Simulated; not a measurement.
# MnCoAs3: one candidate structure, part 2 of 2

Where does MnCoAs3 go from the start given, cubic perovskite type (Pm-3m, No. 221)?

DFT PBE, scalar-relativistic, plane waves, PAW. The steps go on from the part before.

## 4. Full relaxation

input.yaml reads:

```yaml
crystal:
  lattice:
    - [4.5807937181, 0.0, 0.0]
    - [0.0, 4.5807937181, 0.0]
    - [0.0, 0.0, 4.5807937181]
  atoms:
    - { symbol: Mn, position: [0.0, 0.0, 0.0], spin: 4.78 }
    - { symbol: Co, position: [0.5, 0.5, 0.5], spin: -0.84 }
    - { symbol: As, position: [0.0, 0.5, 0.5] }
    - { symbol: As, position: [0.5, 0.0, 0.5] }
    - { symbol: As, position: [0.5, 0.5, 0.0] }
basis:
  ecutwfc: 420
kpoints:
  mp_grid: { grid: [8, 8, 8] }
hamiltonian:
  xc: pbe
scf:
  occupations: { method: gaussian, width: 0.1 }
output:
  forces: true
  stress: true
  eigenvalues: true
  populations: true
magnetization:
  spin_polarized: true
relax:
  adjacent_minimum: "off"
  f_tol: 0.01
  max_steps: 80
  cell: { stress_tol: 0.05 }
```

On the command line:

```bash
> dft run input.yaml --threads 1 --pin off --max-ram 2560MiB --backend cpu --events-out ev --progress --plain --runs-dir out
```

Standard output, cut to the lines that bear on the results:

```text
Warning: RAYON_NUM_THREADS=1 ignored (pool sized by the plan → 1); use --threads N
[...]
Pseudopotentials: kind: paw
Pseudopotential: Mn, paw, valence charge 15, recommended cutoff 420 eV (normal), Mn.paw
Pseudopotential: Co, paw, valence charge 17, recommended cutoff 420 eV (normal), Co.paw
Pseudopotential: As, paw, valence charge 15, recommended cutoff 420 eV (normal), As.paw
Functional definition: PBE
[...]
Crystal: 5 atoms, lattice volume = 96.122 Å³
Basis set: ecut = 420 eV, 1863 PW (Γ), exchange–correlation on 64×64×64 points (8 copies of the dense FFT grid, shifted against one another)
Bands: 50, of which v1, the nominal top of the filled ones, is band 39 counted from 1 (38 counted from 0)
Symmetry: 48 space group operations
Space group: Pm-3m (ITA 221), of the structure as read, at distance tolerance 4.6e-5 Å
[...]
  F+E_penalty+E_count = -23590.63674066 eV   max|allowed force component| = 5.330e-29 eV/Å   (the final SCF, on the basis selected at the relaxed cell)
  cell:  # Å, volume = 96.6034 Å³
    - [4.588429825122673, 1.925929944387236e-34, 4.81482486096809e-35]
    - [-6.419766481290786e-35, 4.588429825122673, -2.407412430484045e-35]
    - [4.81482486096809e-35, -2.407412430484045e-35, 4.588429825122673]
  atoms:
    - { symbol: Mn, position: [-1.2454317421793887e-37, 9.922395813258612e-39, -6.843031585109903e-39] }
    - { symbol: Co, position: [0.5, 0.5, 0.5] }
    - { symbol: As, position: [-1.5054669452701406e-38, 0.5, 0.5] }
    - { symbol: As, position: [0.5, -3.7636673493172335e-39, 0.5] }
    - { symbol: As, position: [0.5, 0.5, 6.843031577461859e-39] }
--- Löwdin populations: 5 sites ---
  site symbol       q [e]    m [muB]
     0     Mn     14.1841     4.5209
     1     Co     16.5868    -0.6051
     2     As     15.2893    -0.2275
     3     As     15.2893    -0.2275
     4     As     15.2893    -0.2275
  spilling = 0.004693 (of n_electrons = 77.000000)
```

Wall time 2.2 min (1 thread of Arm Neoverse V1, shared host); peak memory 0.57 GiB.

Relaxation path:

```
step  E - E(step 1) (eV/cell)  largest force component (eV/Å)  pressure (GPa)  volume (Å³)
   1                   0.0000                          0.0000            0.41        96.12
   2                  -0.0005                          0.0000            0.10        96.48
   3                  -0.0005                          0.0000            0.00        96.60
   4                  -0.0006                          0.0000            0.00        96.60
```

Step 1 is the start. Step 4 repeats the geometry before it on a plane-wave basis chosen anew for that cell, so its energy need not be comparable with the rows above.

|  | before | after | change |
| --- | --- | --- | --- |
| a (Å) | 4.581 | 4.588 | +0.2 % |
| b (Å) | 4.581 | 4.588 | +0.2 % |
| c (Å) | 4.581 | 4.588 | +0.2 % |
| volume (Å³/atom) | 19.22 | 19.32 | +0.5 % |
| shortest distance (Å) | 2.290 | 2.294 | +0.2 % |
| space group (0.01 Å) | Pm-3m | Pm-3m | same |

Forces and stress were held to the start's 48 operations: a distortion of lower symmetry was not tested.

By site:

| atom | moment in the atom's sphere (μB) | Löwdin electrons |
| --- | --- | --- |
| Mn1 | 4.37 | 14.18 |
| Co2 | -0.63 | 16.59 |
| As3 | -0.09 | 15.29 |
| As4 | -0.09 | 15.29 |
| As5 | -0.09 | 15.29 |

The Löwdin counts miss 0.36 of the 77 electrons, which the atomic orbitals do not span, so they are no charges.

## 5. Results

This closing draws on all 2 parts. Changes of volume or cell count from the first structure of part 1.

Formation energies count from the elements, computed with the same settings in runs not shown here.

| quantity | value |
| --- | --- |
| cell | a = 4.588 Å, b = 4.588 Å, c = 4.588 Å, α = 90.00°, β = 90.00°, γ = 90.00° |
| space group | Pm-3m (No. 221) |
| volume | 19.32 Å³/atom |
| gap on the mesh | none (metal) |
| formation energy from the elements | +0.558 eV/atom |
| largest moment | 4.37 μB |

The space group stayed Pm-3m, and from the first guess the volume went from 16.20 to 19.32 Å³/atom. The formation energy of +0.56 eV/atom is positive, so the elements lie lower than this structure; another structure of the compound can lie lower.
